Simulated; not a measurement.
# CsC: a trial structure relaxed, part 2 of 2

Where does this trial cell of CsC go when cell and atoms are let free?

DFT PBE+D3(BJ), scalar-relativistic, plane waves, PAW. The steps go on from the part before.

## Step 4: Coarse relaxation, continued

The end of the coarse run is made exact in the group found at a tolerance of 0.06 Å and reduced to its primitive cell.

File input.yaml:

```yaml
crystal:
  lattice:
    - [3.2305454088, 0.0, 0.0]
    - [0.0, 3.2305454088, 0.0]
    - [0.0, 0.0, 8.9645048132]
  atoms:
    - { symbol: Cs, position: [0.0, 0.5, 0.2809737564] }
    - { symbol: Cs, position: [0.5, 0.0, 0.7190262436] }
    - { symbol: C, position: [0.0, 0.0, 0.0] }
    - { symbol: C, position: [0.5, 0.5, 0.0] }
basis:
  ecutwfc: 420
kpoints:
  mp_grid: { grid: [6, 6, 2] }
hamiltonian:
  xc: pbe
  dispersion: d3bj
scf:
  occupations: { method: gaussian, width: 0.1 }
  lower_state_search: "off"
output:
  forces: true
  stress: true
  eigenvalues: true
relax:
  adjacent_minimum: "off"
  f_tol: 0.04
  max_steps: 70
  cell: { stress_tol: 0.4 }
```

Command:

```bash
$ dft run input.yaml --threads 1 --pin off --max-ram 2048MiB --backend cpu --events-out ev --progress --plain --runs-dir out
```

Output, shortened:

```text
[...]
relax step   4: F+E_penalty+E_count = -11834.23940805 eV  Δ(F+E_penalty+E_count) = -1.029e-3 eV  max|allowed force component| = 2.201e-2 eV/Å  Δτ_max = 0.0000 Å  P = +0.096 GPa  Ω = 95.070 Å³  stress off target by 1.60e-1 GPa  SCF on the basis re-selected at this cell (its energy is not [...]
SCF converged after 6 iterations
Free energy (F): -11834.239408 eV
[...]
E sigma→0 (E₀):  -11834.235236 eV
Entropy (-TS):   -0.008344 eV (-2.086 meV/atom)
Fermi energy:    8.818766 eV
[...]
--- Forces (eV/Å), atoms counted from 1 ---
  atom   1  Cs     0.00000000     0.00000000    -0.02200667
  atom   2  Cs     0.00000000     0.00000000     0.02200667
  atom   3  C      0.00000000     0.00000000     0.00000000
  atom   4  C      0.00000000     0.00000000    -0.00000000
[...]
--- Stress (GPa, compression-positive) ---
[...]
        0.000000       0.000000      -0.032609
  P = ⅓ Tr σ = 0.0956 GPa (0.956 kbar)
--- Band table (eV; the first three rows and the last of 20) ---
  k-point 0: bands = ["-14.8966", "-14.8468", "-3.8444", "-1.5362", "-0.4541", "0.4865", "0.4865", "0.5478", "0.5478", "4.7157", "7.2681", "7.5440", "7.5440", "9.0488", "9.5987", "10.2391", "10.5993"]
[...]
--- Relaxed structure (3 steps of the walk, 2 accepted, 1 SCFs on fresh bases) ---
  F+E_penalty+E_count = -11834.23940805 eV   max|allowed force component| = 2.201e-2 eV/Å   (the final SCF, on the basis selected at the relaxed cell)
  cell:  # Å, volume = 95.0704 Å³
    - [3.2459781754065054, 0.0, 0.0]
    - [0.0, 3.2459781754065054, 0.0]
    - [0.0, 0.0, 9.02306767862329]
  atoms:
    - { symbol: Cs, position: [4.657519330803743e-36, 0.5, 0.2758708579886146] }
    - { symbol: Cs, position: [0.5, -4.6575193308037435e-37, 0.7241291420113855] }
    - { symbol: C, position: [-4.657519330803743e-36, 1.397255799241123e-36, -2.6854940464075524e-35] }
    - { symbol: C, position: [0.5, 0.5, -5.370988092815106e-36] }
```

Run time: 9 s. Hardware: 1 thread of Arm Neoverse V2, shared host; peak memory 0.35 GiB.

## Step 5: Full relaxation

The end of the coarse run is made exact in the group found at a tolerance of 0.06 Å and reduced to its primitive cell.

File input.yaml:

```yaml
crystal:
  lattice:
    - [3.2459781754, 0.0, 0.0]
    - [0.0, 3.2459781754, 0.0]
    - [0.0, 0.0, 9.0230676786]
  atoms:
    - { symbol: Cs, position: [0.0, 0.5, 0.275870858] }
    - { symbol: Cs, position: [0.5, 0.0, 0.724129142] }
    - { symbol: C, position: [0.0, 0.0, 0.0] }
    - { symbol: C, position: [0.5, 0.5, 0.0] }
basis:
  ecutwfc: 420
kpoints:
  mp_grid: { grid: [14, 14, 6] }
hamiltonian:
  xc: pbe
  dispersion: d3bj
scf:
  occupations: { method: gaussian, width: 0.1 }
output:
  forces: true
  stress: true
  eigenvalues: true
relax:
  adjacent_minimum: "off"
  f_tol: 0.01
  max_steps: 80
  cell: { stress_tol: 0.05 }
```

Command:

```bash
$ dft run input.yaml --threads 1 --pin off --max-ram 2048MiB --backend cpu --events-out ev --progress --plain --runs-dir out
```

Output:

```text
Warning: RAYON_NUM_THREADS=1 ignored (pool sized by the plan → 1); use --threads N
[... 9 set-up lines as earlier in the session ...]
Crystal: 4 atoms, lattice volume = 95.070 Å³
Basis set: ecut = 420 eV, 1871 PW (Γ), exchange–correlation on 48×48×128 points (8 copies of the dense FFT grid, shifted against one another)
Bands: 17, of which v1, the nominal top of the filled ones, is band 13 counted from 1 (12 counted from 0)
[... 1 set-up line as earlier in the session ...]
Space group: P4/nmm (ITA 129), of the structure as read, at distance tolerance 4.6e-5 Å
k-points: 144 of 1176
[... 8 set-up lines as earlier in the session ...]
SCF iter   1: F=—  HF=-11834.264621 eV  |F-HF|=—  |Δ(HF+E_count)|=         —  Δρ=7.44e-3  dr2=1.82e-1  ethr=1.77e-3  ⟨swp⟩=7.8  Hψ=14631  notcnv=0
preconditioner: auto → Kerker (q_TF=auto, 2.198 Å⁻¹)  [metal: Δε(μ)=0.021 eV  Ē_g=9.002 eV  σ=0.100 eV  W_gap=0.12  n_scr=18 (ndim 8)  ℏωp=17.9 eV  f_vac=0.000  D(μ)=2.26/eV (n_scr^D=16)]
SCF iter   2: F=—  HF=-11834.239672 eV  |F-HF|=—  |Δ(HF+E_count)|=   2.49e-2  Δρ=4.45e-3  dr2=1.03e-1  ethr=7.01e-4  ⟨swp⟩=1.0  Hψ=3606  notcnv=0  defer=1
SCF iter   3: F=—  HF=-11834.221659 eV  |F-HF|=—  |Δ(HF+E_count)|=   1.80e-2  Δρ=1.53e-3  dr2=1.27e-2  ethr=3.96e-4  ⟨swp⟩=2.5  Hψ=4153  notcnv=0  defer=1
SCF iter   4: F=—  HF=-11834.220593 eV  |F-HF|=—  |Δ(HF+E_count)|=   1.07e-3  Δρ=5.68e-4  dr2=1.58e-3  ethr=4.88e-5  ⟨swp⟩=2.2  Hψ=3844  notcnv=0  defer=1
SCF iter   5: F=—  HF=-11834.220615 eV  |F-HF|=—  |Δ(HF+E_count)|=   2.20e-5  Δρ=1.67e-4  dr2=5.06e-5  ethr=6.09e-6  ⟨swp⟩=2.4  Hψ=3827  notcnv=0  defer=1
SCF iter   6: F=—  HF=-11834.220596 eV  |F-HF|=—  |Δ(HF+E_count)|=   1.93e-5  Δρ=3.97e-5  dr2=3.86e-6  ethr=1.95e-7  ⟨swp⟩=2.0  Hψ=4132  notcnv=0  defer=16
SCF iter   7: F=—  HF=-11834.220597 eV  |F-HF|=—  |Δ(HF+E_count)|=   1.45e-6  Δρ=1.21e-5  dr2=3.17e-7  ethr=1.48e-8  ⟨swp⟩=2.8  Hψ=4102  notcnv=0  defer=18
SCF iter   8: F=-11834.220597 eV  HF=-11834.220597 eV  |F-HF|=2.12e-9  |Δ(HF+E_count)|=   1.70e-7  Δρ=2.49e-6  dr2=1.62e-8  ethr=3.85e-10  ⟨swp⟩=6.1  Hψ=11802  notcnv=0
SCF 1 converged in 8 iterations: F = -11834.220597 eV  dr2 = 1.62e-8
relax step   1: F+E_penalty+E_count = -11834.22059743 eV  Δ(F+E_penalty+E_count) = +0.000e0 eV  max|allowed force component| = 9.306e-2 eV/Å  Δτ_max = 0.0000 Å  P = -0.007 GPa  Ω = 95.070 Å³  (8 SCF iters, dr2 threshold 1.00e-7 eV, accepted)
Crystal: 4 atoms, lattice volume = 93.807 Å³
Basis set: ecut = 420 eV, 1847 PW (Γ), exchange–correlation on 48×48×128 points (8 copies of the dense FFT grid, shifted against one another)
[... 2 set-up lines as earlier in the session ...]
SCF iter   1: F=—  HF=-11834.313972 eV  |F-HF|=—  |Δ(HF+E_count)|=         —  Δρ=1.34e-2  dr2=1.35e0  ethr=3.10e-3  ⟨swp⟩=8.5  Hψ=13735  notcnv=0
preconditioner: auto → Kerker (q_TF=auto, 2.203 Å⁻¹)  [metal: Δε(μ)=0.018 eV  Ē_g=8.911 eV  σ=0.100 eV  W_gap=0.10  n_scr=18 (ndim 8)  ℏωp=18.0 eV  f_vac=0.000  D(μ)=2.22/eV (n_scr^D=16)]
SCF iter   2: F=—  HF=-11834.221605 eV  |F-HF|=—  |Δ(HF+E_count)|=   9.24e-2  Δρ=3.49e-3  dr2=8.14e-2  ethr=3.10e-3  ⟨swp⟩=1.1  Hψ=3616  notcnv=0
SCF iter   3: F=—  HF=-11834.214089 eV  |F-HF|=—  |Δ(HF+E_count)|=   7.52e-3  Δρ=1.96e-3  dr2=2.93e-2  ethr=3.13e-4  ⟨swp⟩=1.0  Hψ=2420  notcnv=0  defer=18
SCF iter   4: F=—  HF=-11834.209251 eV  |F-HF|=—  |Δ(HF+E_count)|=   4.84e-3  Δρ=5.54e-4  dr2=1.20e-3  ethr=1.13e-4  ⟨swp⟩=2.2  Hψ=3837  notcnv=0  defer=18
SCF iter   5: F=—  HF=-11834.209213 eV  |F-HF|=—  |Δ(HF+E_count)|=   3.82e-5  Δρ=1.46e-4  dr2=2.76e-5  ethr=4.62e-6  ⟨swp⟩=2.2  Hψ=4066  notcnv=0  defer=18
SCF iter   6: F=—  HF=-11834.209198 eV  |F-HF|=—  |Δ(HF+E_count)|=   1.49e-5  Δρ=5.36e-5  dr2=6.79e-6  ethr=1.06e-7  ⟨swp⟩=2.1  Hψ=3853  notcnv=0  defer=20
SCF iter   7: F=—  HF=-11834.209201 eV  |F-HF|=—  |Δ(HF+E_count)|=   3.90e-6  Δρ=1.44e-5  dr2=5.37e-7  ethr=2.61e-8  ⟨swp⟩=2.0  Hψ=3912  notcnv=0  defer=20
SCF iter   8: F=-11834.209202 eV  HF=-11834.209202 eV  |F-HF|=8.23e-9  |Δ(HF+E_count)|=   1.40e-7  Δρ=2.58e-6  dr2=6.79e-9  ethr=1.54e-9  ⟨swp⟩=6.4  Hψ=11908  notcnv=0
SCF 2 converged in 8 iterations: F = -11834.209202 eV  dr2 = 6.79e-9
relax step   2: F+E_penalty+E_count = -11834.20920163 eV  Δ(F+E_penalty+E_count) = +1.140e-2 eV  max|allowed force component| = 2.645e-1 eV/Å  Δτ_max = 0.0852 Å  P = -1.020 GPa  Ω = 93.807 Å³  energy of the carried Pulay correction = +8.269e-4 eV  (8 SCF iters, dr2 threshold 4.00e-7 eV, rejected (line search))
Crystal: 4 atoms, lattice volume = 93.849 Å³
iter 1 solved again at ethr=8.74e-4 eV; its pass at ethr=3.10e-3 eV (dr2=2.27e-1 eV) is discarded
SCF iter   1: F=—  HF=-11834.246570 eV  |F-HF|=—  |Δ(HF+E_count)|=         —  Δρ=5.71e-3  dr2=2.03e-1  ethr=8.74e-4  ⟨swp⟩=1.0  Hψ=16152  notcnv=0
preconditioner: auto → Kerker (q_TF=auto, 2.203 Å⁻¹)  [metal: Δε(μ)=0.007 eV  Ē_g=9.003 eV  σ=0.100 eV  W_gap=0.04  n_scr=18 (ndim 8)  ℏωp=18.0 eV  f_vac=0.000  D(μ)=1.95/eV (n_scr^D=4)]
SCF iter   2: F=—  HF=-11834.232494 eV  |F-HF|=—  |Δ(HF+E_count)|=   1.41e-2  Δρ=2.83e-3  dr2=7.51e-2  ethr=7.82e-4  ⟨swp⟩=1.0  Hψ=2448  notcnv=0
SCF iter   3: F=—  HF=-11834.224545 eV  |F-HF|=—  |Δ(HF+E_count)|=   7.95e-3  Δρ=7.07e-4  dr2=2.52e-3  ethr=2.89e-4  ⟨swp⟩=1.4  Hψ=2514  notcnv=0
SCF iter   4: F=—  HF=-11834.224227 eV  |F-HF|=—  |Δ(HF+E_count)|=   3.18e-4  Δρ=1.97e-4  dr2=1.30e-4  ethr=9.70e-6  ⟨swp⟩=2.5  Hψ=4003  notcnv=0
SCF iter   5: F=—  HF=-11834.224241 eV  |F-HF|=—  |Δ(HF+E_count)|=   1.34e-5  Δρ=5.32e-5  dr2=7.24e-6  ethr=5.01e-7  ⟨swp⟩=2.4  Hψ=3897  notcnv=0
SCF iter   6: F=—  HF=-11834.224207 eV  |F-HF|=—  |Δ(HF+E_count)|=   3.35e-5  Δρ=1.94e-5  dr2=8.06e-7  ethr=2.79e-8  ⟨swp⟩=2.0  Hψ=3939  notcnv=0
SCF iter   7: F=—  HF=-11834.224208 eV  |F-HF|=—  |Δ(HF+E_count)|=   6.03e-7  Δρ=4.90e-6  dr2=4.57e-8  ethr=3.10e-9  ⟨swp⟩=2.0  Hψ=3981  notcnv=0
SCF iter   8: F=—  HF=-11834.224208 eV  |F-HF|=—  |Δ(HF+E_count)|=   1.51e-8  Δρ=1.14e-6  dr2=1.36e-9  ethr=1.76e-10  ⟨swp⟩=2.2  Hψ=4232  notcnv=0
SCF iter   9: F=—  HF=-11834.224208 eV  |F-HF|=—  |Δ(HF+E_count)|=   2.30e-9  Δρ=2.68e-7  dr2=1.19e-10  ethr=5.23e-12  ⟨swp⟩=2.0  Hψ=4200  notcnv=0
SCF iter  10: F=-11834.224208 eV  HF=-11834.224208 eV  |F-HF|=1.82e-12  |Δ(HF+E_count)|=  1.27e-10  Δρ=7.50e-8  dr2=1.27e-11  ethr=1.00e-12  ⟨swp⟩=4.3  Hψ=8921  notcnv=0
the search or the solves at the SCF's close seem to have found levels that the self-consistency loop had missed (the run counts 1). By its estimate they hold under 1e-12 electrons; where the run keeps them, the occupations were computed again with them
SCF 3 converged in 10 iterations: F = -11834.224208 eV  dr2 = 1.27e-11
relax step   3: F+E_penalty+E_count = -11834.22420795 eV  Δ(F+E_penalty+E_count) = -3.611e-3 eV  max|allowed force component| = 2.059e-2 eV/Å  Δτ_max = 0.0311 Å  P = -0.096 GPa  Ω = 93.849 Å³  energy of the carried Pulay correction = +7.991e-4 eV  (10 SCF iters, accepted)
Crystal: 4 atoms, lattice volume = 93.746 Å³
iter 1 solved again at ethr=2.76e-7 eV; its pass at ethr=3.10e-3 eV (dr2=7.17e-5 eV) is discarded
SCF iter   1: F=—  HF=-11834.224415 eV  |F-HF|=—  |Δ(HF+E_count)|=         —  Δρ=1.54e-4  dr2=6.97e-5  ethr=2.76e-7  ⟨swp⟩=2.2  Hψ=16783  notcnv=0
preconditioner: auto → Kerker (q_TF=auto, 2.203 Å⁻¹)  [metal: Δε(μ)=0.020 eV  Ē_g=8.965 eV  σ=0.100 eV  W_gap=0.12  n_scr=18 (ndim 8)  ℏωp=18.0 eV  f_vac=0.000  D(μ)=2.01/eV (n_scr^D=8)]
SCF iter   2: F=—  HF=-11834.224371 eV  |F-HF|=—  |Δ(HF+E_count)|=   4.41e-5  Δρ=4.99e-5  dr2=6.19e-6  ethr=2.68e-7  ⟨swp⟩=1.5  Hψ=2543  notcnv=0
SCF iter   3: F=—  HF=-11834.224370 eV  |F-HF|=—  |Δ(HF+E_count)|=   4.76e-7  Δρ=2.04e-5  dr2=9.73e-7  ethr=2.38e-8  ⟨swp⟩=1.3  Hψ=2499  notcnv=0
SCF iter   4: F=-11834.224371 eV  HF=-11834.224371 eV  |F-HF|=1.96e-9  |Δ(HF+E_count)|=   8.04e-8  Δρ=6.19e-6  dr2=3.50e-8  ethr=3.66e-10  ⟨swp⟩=3.2  Hψ=9545  notcnv=0
SCF 4 converged in 4 iterations: F = -11834.224371 eV  dr2 = 3.50e-8
relax step   4: F+E_penalty+E_count = -11834.22437055 eV  Δ(F+E_penalty+E_count) = -1.626e-4 eV  max|allowed force component| = 2.800e-3 eV/Å  Δτ_max = 0.0012 Å  P = -0.020 GPa  Ω = 93.746 Å³  energy of the carried Pulay correction = +8.675e-4 eV  (4 SCF iters, dr2 threshold 9.52e-8 eV, accepted)
Initial wavefunctions: pseudopotential atomic-orbital guess (no wavefunctions were taken with the density)
iter 1 solved again at ethr=2.01e-6 eV; its pass at ethr=3.10e-3 eV (dr2=5.22e-4 eV) is discarded
SCF iter   1: F=—  HF=-11834.223582 eV  |F-HF|=—  |Δ(HF+E_count)|=         —  Δρ=3.40e-5  dr2=3.46e-7  ethr=2.01e-6  ⟨swp⟩=2.7  Hψ=20074  notcnv=0
eigensolver tolerance schedule: the retry pair's looser diagonalisation over-reported the residual by 1510.50 of it (diagonalisation noise at 47.39 of the residual, at the tolerance the schedule requests for it); recorded, not acted on — ethr = c·dr2/N_el stays at c = 1.0e-1
preconditioner: auto → Kerker (q_TF=auto, 2.203 Å⁻¹)  [metal: Δε(μ)=0.022 eV  Ē_g=8.965 eV  σ=0.100 eV  W_gap=0.12  n_scr=18 (ndim 8)  ℏωp=18.0 eV  f_vac=0.000  D(μ)=2.03/eV (n_scr^D=8)]
SCF iter   2: F=—  HF=-11834.223546 eV  |F-HF|=—  |Δ(HF+E_count)|=   3.65e-5  Δρ=1.68e-5  dr2=5.65e-8  ethr=1.33e-9  ⟨swp⟩=2.5  Hψ=4582  notcnv=0
SCF iter   3: F=—  HF=-11834.223546 eV  |F-HF|=—  |Δ(HF+E_count)|=   1.42e-7  Δρ=6.34e-6  dr2=2.51e-8  ethr=2.17e-10  ⟨swp⟩=2.0  Hψ=3533  notcnv=0
SCF iter   4: F=—  HF=-11834.223546 eV  |F-HF|=—  |Δ(HF+E_count)|=   1.83e-8  Δρ=3.08e-6  dr2=7.58e-9  ethr=9.65e-11  ⟨swp⟩=1.1  Hψ=2488  notcnv=0
SCF iter   5: F=—  HF=-11834.223546 eV  |F-HF|=—  |Δ(HF+E_count)|=   5.46e-9  Δρ=7.43e-7  dr2=5.10e-10  ethr=2.92e-11  ⟨swp⟩=2.4  Hψ=3844  notcnv=0
SCF iter   6: F=-11834.223546 eV  HF=-11834.223546 eV  |F-HF|=5.46e-12  |Δ(HF+E_count)|=  3.60e-10  Δρ=8.99e-8  dr2=7.42e-12  ethr=1.00e-12  ⟨swp⟩=3.0  Hψ=10526  notcnv=0
SCF 5 converged in 6 iterations: F = -11834.223546 eV  dr2 = 7.42e-12
relax step   5: F+E_penalty+E_count = -11834.22354602 eV  Δ(F+E_penalty+E_count) = +8.245e-4 eV  max|allowed force component| = 2.881e-3 eV/Å  Δτ_max = 0.0000 Å  P = -0.033 GPa  Ω = 93.746 Å³  stress off target by 4.47e-2 GPa  SCF on the basis re-selected at this cell (its energy is not comparable with the rows above)  (6 SCF iters)
basis re-selected at this cell: Δ(F+E_penalty+E_count) = +8.245e-4 eV, ΔP = -0.013 GPa vs the last step (what re-selecting the basis moved, of the pressure what is left beyond the Pulay correction that the steps carried, after the strain that the cell walked since its last selection, with what the two solves' SCF thresholds leave and, on support functions, any second-order correction that the steps lacked; it is no measure of the basis error at this ecutwfc). This SCF's stress stands 4.47e-2 GPa from its target on what of the cell is left free (relax.cell.stress_tol is 5.00e-2 GPa) and its largest allowed force component is 2.88e-3 eV/Å (relax.f_tol is 1.00e-2 eV/Å): within both
SCF converged after 6 iterations
Free energy (F): -11834.223546 eV
Harris-Foulkes:  -11834.223546 eV  (|F-HF|=5.46e-12)
Internal energy: -11834.213414 eV  (E = F + TS)
E sigma→0 (E₀):  -11834.218480 eV
Entropy (-TS):   -0.010132 eV (-2.533 meV/atom)
Fermi energy:    8.914402 eV
--- Per-component energies (eV) ---
  E_band       = -20.518607
  E_kinetic    = 444.636614
  E_local      = -627.070364  (includes V_loc(G=0)·N_el)
  E_nonlocal   = 116.535780
  E_hartree    = 232.099080
  E_xc         = -441.861150
  E_vxc        = -368.603523  (∫ρ·V_xc dr)
  E_paw        = -10328.524179  (= ΣΔE_a)
  E_vpaw       = -50.215270  (= ΣTr[D̂ρ^β])
  E_aug_tail   = 0.000002  (compensation charges beyond the density's cutoff)
  E_ewald      = -1229.220071
  E_disp       = -0.809127  (pairwise vdW)
  E_smearing   = -0.010132  (= −TS)
  E_closure    = 0.000000  (closes the sum)
  Σ components = -11834.223546   (vs F -11834.223546, Δ=0.00e0)
--- Forces (eV/Å), atoms counted from 1 ---
  atom   1  Cs     0.00000000     0.00000000    -0.00288110
  atom   2  Cs    -0.00000000    -0.00000000     0.00288110
  atom   3  C     -0.00000000    -0.00000000    -0.00000000
  atom   4  C      0.00000000     0.00000000     0.00000000
  max |Σ_I F_I| component: 4.34e-19 eV/Å
--- Stress (GPa, compression-positive) ---
       -0.026850      -0.000000       0.000000
       -0.000000      -0.026850      -0.000000
        0.000000      -0.000000      -0.044663
  P = ⅓ Tr σ = -0.0328 GPa (-0.328 kbar)
--- Band table (eV; the first three rows and the last of 144) ---
  k-point 0: bands = ["-14.7729", "-14.7159", "-3.7712", "-1.3939", "-0.4376", "0.6955", "0.6955", "0.7628", "0.7628", "4.9075", "7.3327", "7.6259", "7.6259", "9.2905", "9.8037", "10.3755", "10.7377"]
  k-point 1: bands = ["-14.7706", "-14.7182", "-3.7457", "-1.5620", "-0.2595", "0.6993", "0.6993", "0.7588", "0.7588", "4.9076", "7.1084", "7.6274", "7.6274", "9.5438", "9.7781", "10.3821", "10.7992"]
  k-point 2: bands = ["-14.7653", "-14.7236", "-3.6900", "-1.8164", "0.0131", "0.7093", "0.7093", "0.7485", "0.7485", "4.9078", "6.7486", "7.6300", "7.6300", "9.7328", "9.9849", "10.3785", "10.9257"]
  k-point 143: bands = ["-13.3317", "-13.3317", "-2.6189", "-2.6189", "-2.6074", "-2.6074", "-0.1704", "-0.1704", "1.2760", "1.2760", "5.1035", "5.1035", "8.3132", "8.3132", "8.3310", "8.3310", "12.3297"]
--- Relaxed structure (4 steps of the walk, 3 accepted, 1 SCFs on fresh bases) ---
  F+E_penalty+E_count = -11834.22354602 eV   max|allowed force component| = 2.881e-3 eV/Å   (the final SCF, on the basis selected at the relaxed cell)
  cell:  # Å, volume = 93.7455 Å³
    - [3.2302320039494914, -9.588168387767257e-34, 2.739476682219216e-34]
    - [-4.109215023328824e-34, 3.2302320039494914, -1.369738341109608e-34]
    - [7.615110814651281e-34, -3.8075554073256407e-34, 8.984276472887144]
  atoms:
    - { symbol: Cs, position: [-4.449960474895765e-34, 0.5, 0.2791864875706442] }
    - { symbol: Cs, position: [0.5, 3.207317652110635e-50, 0.7208135124293559] }
    - { symbol: C, position: [3.856632411576329e-34, 4.684277406415906e-83, -5.336128501382523e-36] }
    - { symbol: C, position: [0.5, 0.5, 3.735289950967766e-35] }
```

It took 69 s on 1 thread of Arm Neoverse V2, shared host; peak memory 0.5 GiB.

Relaxation path:

| step | energy from step 1 (eV/cell) | largest force component (eV/Å) | pressure (GPa) | volume (Å³) |
| --- | --- | --- | --- | --- |
| 1 | 0.0000 | 0.0931 | -0.01 | 95.07 |
| 2 | 0.0114 | 0.2645 | -1.02 | 93.81 |
| 3 | -0.0036 | 0.0206 | -0.10 | 93.85 |
| 4 | -0.0038 | 0.0028 | -0.02 | 93.75 |
| 5 | -0.0029 | 0.0029 | -0.03 | 93.75 |

Step 1 is the start. Step 5 repeats the geometry before it on a plane-wave basis chosen anew for that cell, so its energy need not be comparable with the rows above. Step 2 was tried and not accepted.

|  | before | after | change |
| --- | --- | --- | --- |
| a (Å) | 3.246 | 3.230 | -0.5 % |
| b (Å) | 3.246 | 3.230 | -0.5 % |
| c (Å) | 9.023 | 8.984 | -0.4 % |
| volume (Å³/atom) | 23.77 | 23.44 | -1.4 % |
| shortest distance (Å) | 2.295 | 2.284 | -0.5 % |
| space group (0.01 Å) | P4/nmm | P4/nmm | same |

The run keeps the 16 symmetry operations of the start, so it could not have lowered the symmetry.

## Step 6: Changed: xc pbesol

File input.yaml:

```yaml
crystal:
  lattice:
    - [3.2302320039, 0.0, 0.0]
    - [0.0, 3.2302320039, 0.0]
    - [0.0, 0.0, 8.9842764729]
  atoms:
    - { symbol: Cs, position: [0.0, 0.5, 0.2791864876] }
    - { symbol: Cs, position: [0.5, 0.0, 0.7208135124] }
    - { symbol: C, position: [0.0, 0.0, 0.0] }
    - { symbol: C, position: [0.5, 0.5, 0.0] }
basis:
  ecutwfc: 420
kpoints:
  mp_grid: { grid: [14, 14, 6] }
hamiltonian:
  xc: pbesol
  dispersion: d3bj
scf:
  occupations: { method: gaussian, width: 0.1 }
output:
  forces: true
  eigenvalues: true
  stress: true
```

Command:

```bash
$ dft run input.yaml --threads 1 --pin off --max-ram 2048MiB --backend cpu --events-out ev --progress --plain --runs-dir out
```

Output, shortened:

```text
Warning: RAYON_NUM_THREADS=1 ignored (pool sized by the plan → 1); use --threads N
[...]
[... 3 set-up lines as earlier in the session ...]
Functional definition: PBEsol
[...]
Crystal: 4 atoms, lattice volume = 93.746 Å³
Basis set: ecut = 420 eV, 1847 PW (Γ), exchange–correlation on 48×48×128 points (8 copies of the dense FFT grid, shifted against one another)
Bands: 17, of which v1, the nominal top of the filled ones, is band 13 counted from 1 (12 counted from 0)
[... 1 set-up line as earlier in the session ...]
Space group: P4/nmm (ITA 129), of the structure as read, at distance tolerance 4.5e-5 Å
k-points: 144 of 1176
[...]
SCF iter   1: F=—  HF=-11656.420007 eV  |F-HF|=—  |Δ(HF+E_count)|=         —  Δρ=1.19e-2  dr2=3.25e-1  ethr=1.77e-3  ⟨swp⟩=7.8  Hψ=14704  notcnv=0
[...]
SCF converged after 8 iterations
Free energy (F): -11656.338097 eV
[...]
E sigma→0 (E₀):  -11656.333023 eV
Entropy (-TS):   -0.010148 eV (-2.537 meV/atom)
Fermi energy:    8.739663 eV
[...]
--- Forces (eV/Å), atoms counted from 1 ---
  atom   1  Cs     0.00000000     0.00000000    -0.11427088
  atom   2  Cs     0.00000000     0.00000000     0.11427088
  atom   3  C      0.00000000     0.00000000    -0.00000000
  atom   4  C      0.00000000     0.00000000    -0.00000000
[...]
--- Stress (GPa, compression-positive) ---
       -3.537292       0.000000       0.000000
        0.000000      -3.537292       0.000000
        0.000000       0.000000      -2.340826
  P = ⅓ Tr σ = -3.1385 GPa (-31.385 kbar)
--- Band table (eV; the first three rows and the last of 144) ---
  k-point 0: bands = ["-14.8771", "-14.8196", "-3.9263", "-1.5033", "-0.5379", "0.6320", "0.6320", "0.7011", "0.7011", "4.8357", "7.1601", "7.4394", "7.4394", "9.0614", "9.6438", "10.1493", "10.5839"]
[...]
```

It took 13 s on 1 thread of Arm Neoverse V2, shared host; peak memory 0.47 GiB.

```
    run     ending   energy change  pressure (GPa)  gap (eV)  force (eV/Å)  cycles  time
 step 5  converged               -             0.0      0.00          0.00       -  69 s
variant  converged  not comparable            -3.1      0.00          0.11       8  13 s
```

A change of functional puts the total energy on another scale; the pressure goes from 0.0 to -3.1 GPa and the largest force goes from 0.00 to 0.11 eV/Å. At this fixed cell a lower pressure means that this functional prefers a smaller volume than the reference.

## Step 7: Summary of results

This closing draws on all 2 parts. Changes of volume or cell count from the first structure of part 1.

| quantity | value |
| --- | --- |
| symmetry at the end (tolerance 0.05 Å) | space group P4/nmm (No. 129) |
| conventional cell | a = 3.230 Å, b = 3.230 Å, c = 8.984 Å, α = 90.00°, β = 90.00°, γ = 90.00° |
| volume | 23.44 Å³/atom |
| energy over the elements | +2.41 eV/atom |
| gap on the mesh | none (metal) |

**Reading.** The space group P4/nmm (No. 129) is kept, and the volume per atom shrinks by 58.2 % from the first guess. The formation energy is positive, so the separate elements lie lower. No finished test with a distortion of lower symmetry is shown, so the end may be a saddle point.
